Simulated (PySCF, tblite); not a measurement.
**C6H7FGeSi: geometry, infrared bands and NMR shifts**

Wanted: the infrared bands and NMR shifts of C6H7FGeSi (`FC1=C(C#[C][GeH3])[SiH2]C=C1`), by calculation.

Programs: tblite 0.8.0 and PySCF 2.14.0, with density-fitted response routines of our own. Each step states its level of theory. These are calculated values for one molecule in the gas phase, unless marked as measured. Atoms are numbered from 0 throughout.

### Step 1. The molecule as given

16 atoms, charge 0, multiplicity 1; geometry from: force field or distance geometry start.

Bonds of the start (Å): F0–C1 1.41, C1–C2 1.31, C2–C3 1.44, C3–C4 1.22, C4–Ge5 1.89, C2–Si6 1.87, Si6–C7 1.83, C7–C8 1.31, C8–C1 1.39, Ge5–H9 1.56, Ge5–H10 1.54, Ge5–H11 1.54, Si6–H12 1.46, Si6–H13 1.44, C7–H14 1.09, C8–H15 1.12.

### Step 2. Optimising the geometry with GFN2-xTB

Job settings and geometry (Å):

```
{"job": {"kind": "relax", "xc": "GFN2-xTB", "basis": "xTB"}, "charge": 0, "multiplicity": 1}
F     -0.700300    -2.251200    -0.762800
C     -1.292600    -1.118300    -0.179900
C     -0.522400    -0.125700     0.193500
C      0.903600     0.004800     0.048900
C      2.118000     0.082000    -0.031600
Ge     4.000700     0.184800    -0.196900
Si    -1.640800     1.177300     0.925700
C     -3.090200     0.094600     0.626400
C     -2.662200    -1.012700     0.063000
H      4.581600    -0.946600     0.706600
H      4.460100     0.027600    -1.663200
H      4.469500     1.541500     0.366700
H     -1.390900     1.423500     2.340700
H     -1.711400     2.389700     0.144500
H     -4.125500     0.348000     0.872400
H     -3.404800    -1.810400    -0.197800
```

Command:

```bash
OMP_NUM_THREADS=1 python probes_run.py task.json out
```

One launch serves the whole session: the jobs run in the order shown.

The program printed:

```text
step      E/eV     max force
  0    -671.05235    3.830
  1    -671.32091    1.546
  2    -671.38958    0.841
  3    -671.41528    1.322
  4    -671.45607    0.776
  5    -671.47627    0.419
  6    -671.48310    0.253
  7    -671.48905    0.301
  8    -671.49442    0.213
  9    -671.49716    0.139
 10    -671.49859    0.076
 11    -671.49935    0.074
 12    -671.50010    0.085
 13    -671.50097    0.081
 14    -671.50167    0.062
 15    -671.50203    0.046
 16    -671.50225    0.037
 17    -671.50245    0.039
 18    -671.50266    0.039
 19    -671.50280    0.034
 20    -671.50289    0.027
 21    -671.50297    0.026
 22    -671.50304    0.022
 23    -671.50308    0.012
 24    -671.50309    0.011
 25    -671.50311    0.009
 26    -671.50313    0.015
 27    -671.50316    0.020
 28    -671.50319    0.020
 29    -671.50322    0.010
 30    -671.50323    0.009
```

Hardware: 1 thread of Arm Neoverse N1, shared host.

Relaxation path:

| step | energy from step 0 (eV) | largest force (eV/Å) |
| --- | --- | --- |
| 0 | 0.0000 | 3.8299 |
| 1 | -0.2686 | 1.5455 |
| 2 | -0.3372 | 0.8413 |
| 3 | -0.3629 | 1.3221 |
| 4 | -0.4037 | 0.7760 |
| 5 | -0.4239 | 0.4188 |
| 6 | -0.4307 | 0.2533 |
| 7 | -0.4367 | 0.3005 |
| 8 | -0.4421 | 0.2126 |
| 9 | -0.4448 | 0.1391 |
| 10 | -0.4462 | 0.0764 |
| 11 | -0.4470 | 0.0737 |
| 12 | -0.4477 | 0.0847 |
| 13 | -0.4486 | 0.0808 |
| 14 | -0.4493 | 0.0620 |
| 15 | -0.4497 | 0.0461 |
| 16 | -0.4499 | 0.0374 |
| 17 | -0.4501 | 0.0392 |
| 18 | -0.4503 | 0.0394 |
| 19 | -0.4504 | 0.0337 |
| 20 | -0.4505 | 0.0274 |
| 21 | -0.4506 | 0.0257 |
| 22 | -0.4507 | 0.0219 |
| 23 | -0.4507 | 0.0122 |
| 24 | -0.4507 | 0.0110 |
| 25 | -0.4508 | 0.0095 |
| 26 | -0.4508 | 0.0146 |
| 27 | -0.4508 | 0.0200 |
| 28 | -0.4508 | 0.0197 |
| 29 | -0.4509 | 0.0102 |
| 30 | -0.4509 | 0.0091 |

Distances of close pairs at the start and the end, largest changes first:

| bond | before (Å) | after (Å) | change (Å) |
| --- | --- | --- | --- |
| Ge5–H9 | 1.560 | 1.492 | -0.068 |
| F0–C1 | 1.405 | 1.347 | -0.058 |
| Ge5–H10 | 1.545 | 1.491 | -0.053 |
| Si6–C7 | 1.834 | 1.887 | +0.053 |
| C1–C8 | 1.395 | 1.446 | +0.051 |
| C2–C3 | 1.439 | 1.390 | -0.049 |
| Ge5–H11 | 1.542 | 1.493 | -0.049 |
| C8–H15 | 1.121 | 1.080 | -0.041 |

The final coordinates are the input of the step that follows.

### Step 3. Vibrational analysis with GFN2-xTB

Job settings and geometry (Å):

```
{"job": {"kind": "ir", "xc": "GFN2-xTB", "basis": "xTB"}, "charge": 0, "multiplicity": 1}
F     -0.782945    -2.248092    -0.751755
C     -1.260233    -1.126024    -0.178810
C     -0.484287    -0.085494     0.193029
C      0.897667    -0.019975     0.054260
C      2.104631     0.070359    -0.041594
Ge     3.978201     0.175784    -0.168314
Si    -1.629822     1.234103     0.943527
C     -3.103572     0.099243     0.628156
C     -2.684727    -1.036937     0.053456
H      4.586254    -0.909964     0.654110
H      4.392872     0.022560    -1.592723
H      4.426347     1.505096     0.344130
H     -1.345642     1.456649     2.359126
H     -1.646313     2.457895     0.145567
H     -4.141182     0.277886     0.851552
H     -3.314848    -1.864145    -0.237644
```

The program printed:

```text
mode    cm-1     km/mol
  1      -6.6      0.04
  2      49.6      1.01
  3      63.3      0.77
  4     135.7      0.44
  5     164.0      1.18
  6     207.1      1.03
  7     218.8      5.37
  8     271.5      1.51
  9     360.7      3.00
 10     396.7      9.20
 11     436.0     22.50
 12     455.4      9.19
 13     476.2      2.49
 14     520.9     92.63
 15     541.9    100.10
 16     545.5    119.66
 17     560.3     25.17
 18     569.2      0.39
 19     617.8     68.42
 20     710.0     72.38
 21     752.5    369.62
 22     764.1     55.49
 23     777.3    549.95
 24     789.8      4.13
 25     841.8    112.94
 26     842.8    112.35
 27     905.5      3.94
 28     937.1     19.12
 29    1093.7      7.85
 30    1181.0     46.07
 31    1224.6     50.49
 32    1318.3     48.87
 33    1535.0     51.14
 34    1604.7     44.27
 35    2009.4    237.48
 36    2077.9    430.10
 37    2085.5    426.66
 38    2226.7     77.09
 39    2283.4    208.51
 40    2285.2    349.67
 41    3083.0     23.05
 42    3110.8     33.43
```

The strongest bands and the atoms that carry them (share of the mass-weighted mode):

| cm⁻¹ | km/mol | atoms |
| --- | --- | --- |
| 546 | 119.7 | H11 45 %, H9 22 %, H10 18 %, C4 10 % |
| 752 | 369.6 | H13 28 %, H12 28 %, Si6 10 % |
| 777 | 550.0 | H9 22 %, H10 22 %, H11 20 %, C7 12 % |
| 2009 | 237.5 | H11 43 %, H9 29 %, H10 28 % |
| 2078 | 430.1 | H11 56 %, H9 24 %, H10 18 % |
| 2086 | 426.7 | H10 53 %, H9 45 % |
| 2283 | 208.5 | H13 91 % |
| 2285 | 349.7 | H12 90 % |

### Step 4. Shielding tensors: PBE0/pcSseg-1

The job, as its differences from that of step 3:

```diff
@@ -1,2 +1,2 @@
-{"job": {"kind": "ir", "xc": "GFN2-xTB", "basis": "xTB"}, "charge": 0, "multiplicity": 1}
+{"job": {"kind": "nmr", "xc": "PBE0", "basis": "pcSseg-1"}, "charge": 0, "multiplicity": 1}
 F     -0.782945    -2.248092    -0.751755
```

Level: GIAO PBE0/pcSseg-1 NMR shielding, non-relativistic, gas phase.

The program printed:

```text
coarse grid: 67512 points
cycle   1  E = -2697.9405735564  dE =  7.226e-01  |g| = 1.026e+00  |ddm| = 4.420e+00
cycle   2  E = -2697.8408762967  dE =  9.970e-02  |g| = 1.189e+00  |ddm| = 1.640e+00
cycle   3  E = -2698.0384653326  dE = -1.976e-01  |g| = 2.586e-01  |ddm| = 1.138e+00
cycle   4  E = -2698.0544005413  dE = -1.594e-02  |g| = 1.034e-01  |ddm| = 3.773e-01
cycle   5  E = -2698.0566309965  dE = -2.230e-03  |g| = 3.976e-02  |ddm| = 1.061e-01
cycle   6  E = -2698.0569979518  dE = -3.670e-04  |g| = 8.211e-03  |ddm| = 4.277e-02
cycle   7  E = -2698.0570104126  dE = -1.246e-05  |g| = 3.935e-03  |ddm| = 1.158e-02
cycle   8  E = -2698.0570137674  dE = -3.355e-06  |g| = 6.067e-04  |ddm| = 4.947e-03
final grid: 141424 points
cycle   9  E = -2698.0570285829  dE =  5.031e-08  |g| = 9.476e-04  |ddm| = 2.877e-03
cycle  10  E = -2698.0570282828  dE =  3.002e-07  |g| = 1.575e-03  |ddm| = 2.538e-03
cycle  11  E = -2698.0570287232  dE = -4.404e-07  |g| = 1.914e-04  |ddm| = 1.665e-03
cycle  12  E = -2698.0570287318  dE = -8.614e-09  |g| = 3.411e-05  |ddm| = 1.921e-04
cycle  13  E = -2698.0570287320  dE = -2.497e-10  |g| = 1.246e-05  |ddm| = 3.815e-05
converged SCF energy = -2698.0570287320

GIAO shielding tensors (ppm)
atom      isotropic    diamagn.    paramagn.     s11        s22        s33       span
  0 F      246.943     477.756    -230.813     99.583    254.740    386.506    286.923
  1 C        3.013     248.011    -244.998    -99.546     51.523     57.063    156.609
  2 C       87.847     275.305    -187.458     16.847     86.514    160.180    143.332
  3 C       77.516     243.919    -166.404    -25.887    -21.846    280.279    306.167
  4 C       83.852     272.664    -188.812     21.962     33.654    195.941    173.979
  5 Ge    1610.915    2755.376   -1144.461   1575.898   1581.867   1674.979     99.080
  6 Si     388.992     881.947    -492.956    344.316    382.480    440.178     95.862
  7 C       50.397     263.484    -213.087    -59.335     33.417    177.108    236.442
  8 C       33.764     256.691    -222.928    -78.419     43.819    135.891    214.310
  9 H       27.627      28.358      -0.731     20.652     22.922     39.307     18.656
 10 H       27.649      28.447      -0.798     20.684     22.880     39.384     18.700
 11 H       27.697      28.347      -0.650     20.648     23.089     39.354     18.706
 12 H       27.020      28.800      -1.780     23.671     25.359     32.031      8.360
 13 H       27.007      28.935      -1.929     23.681     25.312     32.027      8.346
 14 H       25.475      28.536      -3.062     24.986     25.174     26.264      1.277
 15 H       24.607      29.338      -4.732     23.291     23.429     27.100      3.808
```

Wall time 1.9 min (1 thread of Arm Neoverse N1, shared host); peak memory 1.1 GiB.

The references, computed at this level on geometries of the same kind, shield at (ppm): ¹H TMS 31.72, ¹³C TMS 186.9, ²⁹Si TMS 349.2, ¹⁹F CFCl3 170.9, ⁷³Ge GeMe4 1331. Their shielding less the atom's gives the shift. The references are single molecules in the gas phase, so shifts against H2O, NH3, PH3, H3PO4 or CFCl3 are not on the usual liquid scales and can be off by tens of ppm. Atoms listed in one row are averaged.

| atoms | environment | σ (ppm) | δ (ppm) |
| --- | --- | --- | --- |
| C1 | fully substituted alkene carbon | 3.0 | 183.9 |
| C8 | alkene CH | 33.8 | 153.2 |
| C7 | alkene CH | 50.4 | 136.5 |
| C3 | alkyne carbon | 77.5 | 109.4 |
| C4 | alkyne carbon | 83.9 | 103.1 |
| C2 | fully substituted alkene carbon | 87.8 | 99.1 |
| H15 | hydrogen on an alkene CH | 24.61 | 7.11 |
| H14 | hydrogen on an alkene CH | 25.47 | 6.24 |
| H12, H13 | hydrogen on a silicon bonded to 2 C, in a 5-membered ring | 27.01 | 4.70 |
| H9, H10, H11 | hydrogen on a germanium bonded to C | 27.66 | 4.06 |
| F0 | vinylic fluorine | 246.9 | -76.0 |
| Ge5 | germanium bonded to C, 3 H | 1611 | -280 |
| Si6 | silicon bonded to 2 C, 2 H, in a 5-membered ring | 389.0 | -39.8 |

Charges from the same density, by scheme (e):

| atoms | Mulliken | IAO | Hirshfeld | ESP fit |
| --- | --- | --- | --- | --- |
| F0 | -0.26 | -0.25 | -0.07 | -0.17 |
| C1 | 0.37 | 0.31 | 0.10 | 0.38 |
| C2 | -0.75 | -0.35 | -0.12 | -0.26 |
| C3 | 0.33 | -0.01 | -0.05 | -0.04 |
| C4 | -0.45 | -0.34 | -0.17 | -0.21 |
| Ge5 | 0.33 | 0.54 | 0.33 | 0.32 |
| Si6 | 0.81 | 0.79 | 0.36 | 0.53 |
| C7 | -0.36 | -0.42 | -0.13 | -0.43 |
| C8 | -0.10 | -0.15 | -0.04 | -0.19 |

Mayer bond orders: F0–C1 1.00, C1–C2 1.65, C2–C3 1.14, C3–C4 2.36, C4–Ge5 0.89, C2–Si6 0.78, Si6–C7 0.88, C7–C8 1.80, C8–C1 1.13.

Ring of atoms C1, C2, Si6, C7, C8: NICS(0) -1.8, NICS(1) -2.2, NICS(1)zz 1.8 ppm (means of both faces).

Orbitals, density, ELF and potential are computed afterwards from the orbital file.

Frontier orbitals at PBE0/pcSseg-1, with the share of their density that lies nearest to each atom:

| orbital | energy (eV) | lies on |
| --- | --- | --- |
| HOMO | -6.48 | C4 25 %; C1, C2 about 17 % each; C7 15 % |
| LUMO | -2.18 | C7 22 %; C1, C2, C8 about 14 % each; C4 9 % |

ELF in a plane through or near 12 of the atoms.

Ten even steps from '0' (0.00) to '9' (1.00):
```
0000000000000000000000000000
0000000000000000000000000000
0000000000000000000000000000
0000000000000000000000000000
0000353000000001331000000000
0005999400000012432100000000
0009999700110011330410100000
0019999603441033771846870000
0004872257785379218779991000
0001235382262823626449991000
0001236383242831415756750000
0001321167786558283141000000
0000222114552014486698000000
0000010001220157634999400000
0000000000000586810999300000
0000000000000487830597000000
0000000000000024410000000000
0000000000000000000000000000
0000000000000000000000000000
0000000000000000000000000000
```
The map spans 14.3 Å across and 10.1 Å up, centred on the molecule. Atoms in the plane (x, y in Å): F0 (0.8, -2.4), C1 (1.3, -1.2), C2 (0.5, -0.1), C3 (-0.9, -0.1), C4 (-2.1, 0.0), Ge5 (-4.0, 0.0), Si6 (1.6, 1.4), C7 (3.1, 0.3), C8 (2.7, -1.0), H11 (-4.5, 1.4), H14 (4.2, 0.5), H15 (3.3, -1.9).

log10 of the density (e/Å³) in the same plane.

Values, 10 rows by 14 columns:
```
-4.0 -4.0 -4.0 -4.0 -4.0 -4.0 -4.0 -4.0 -4.0 -4.0 -4.0 -4.0 -4.0 -4.0
-4.0 -4.0 -4.0 -4.0 -4.0 -4.0 -4.0 -3.1 -2.7 -2.9 -3.8 -4.0 -4.0 -4.0
-4.0 -3.4 -2.3 -2.2 -3.0 -3.5 -3.1 -1.9 -1.0 -1.4 -2.6 -3.6 -4.0 -4.0
-4.0 -2.5 -0.7 -0.7 -1.8 -1.9 -2.0 -1.2  0.4 -0.5 -1.4 -2.0 -3.3 -4.0
-3.7 -2.2 -0.5  0.0 -0.6 -0.3 -0.5 -0.3 -0.1 -0.1  0.1 -0.4 -2.3 -4.0
-3.6 -2.2 -0.5  2.0  0.0  0.7  1.5  0.9 -0.1 -0.1  0.1 -1.0 -2.6 -4.0
-3.9 -2.5 -1.3 -1.0 -1.3 -1.1 -1.1 -0.5  1.2  0.2  0.0 -1.8 -3.6 -4.0
-4.0 -3.4 -2.5 -2.4 -2.7 -2.5 -1.7  0.6  0.5 -1.2 -0.7 -2.1 -3.9 -4.0
-4.0 -4.0 -4.0 -3.9 -4.0 -4.0 -2.7 -1.0 -0.9 -2.4 -2.7 -3.4 -4.0 -4.0
-4.0 -4.0 -4.0 -4.0 -4.0 -4.0 -4.0 -3.7 -3.5 -4.0 -4.0 -4.0 -4.0 -4.0
```
The map spans 14.3 Å across and 10.1 Å up, centred on the molecule. Atoms in the plane (x, y in Å): F0 (0.8, -2.4), C1 (1.3, -1.2), C2 (0.5, -0.1), C3 (-0.9, -0.1), C4 (-2.1, 0.0), Ge5 (-4.0, 0.0), Si6 (1.6, 1.4), C7 (3.1, 0.3), C8 (2.7, -1.0), H11 (-4.5, 1.4), H14 (4.2, 0.5), H15 (3.3, -1.9).

On the surface of density 0.002 e/bohr³ the electrostatic potential runs from -0.98 V near C3 to 1.35 V near H13.

### Step 5. Outcome

```
                                                              quantity                                        value
                             strongest single infrared mode (GFN2-xTB)                         777 cm⁻¹, 550 km/mol
                                          zero-point energy (GFN2-xTB)                                58.7 kcal/mol
                                ¹³C shifts against TMS (PBE0/pcSseg-1)  183.9, 153.2, 136.5, 109.4, 103.1, 99.1 ppm
¹H shifts against TMS (PBE0/pcSseg-1, means over atoms taken as alike)                   7.11, 6.24, 4.70, 4.06 ppm
                              ¹⁹F shifts against CFCl3 (PBE0/pcSseg-1)                                    -76.0 ppm
                             ⁷³Ge shifts against GeMe4 (PBE0/pcSseg-1)                                     -280 ppm
                               ²⁹Si shifts against TMS (PBE0/pcSseg-1)                                    -39.8 ppm
                                 surface potential, least and greatest                           -0.98 V and 1.35 V
```

In words: Over 30 steps the energy fell by 0.451 eV; of the close pairs, Ge5–H9 changed most, 1.560 to 1.492 Å. The lowest mode is slightly imaginary (7i cm⁻¹), a soft motion within the noise of the Hessian, so the minimum is not strictly shown. The strongest single mode, at 777 cm⁻¹, is carried by H9, H10, H11, C7. GFN2-xTB is a fitted tight-binding method: band positions and strengths are rough. Its intensities can rank the bands wrongly. At PBE0/pcSseg-1: The largest span, 306 ppm, is at C3, where the paramagnetic term is -166 ppm. At PBE0/pcSseg-1, counted by nearest atom on the grid, the HOMO lies on C4 25 %; C1, C2 about 17 % each, the LUMO on C7 22 %; C1, C2, C8 about 14 % each. Spin-orbit coupling is left out, which matters for shieldings and couplings at and beside the heavy atoms.
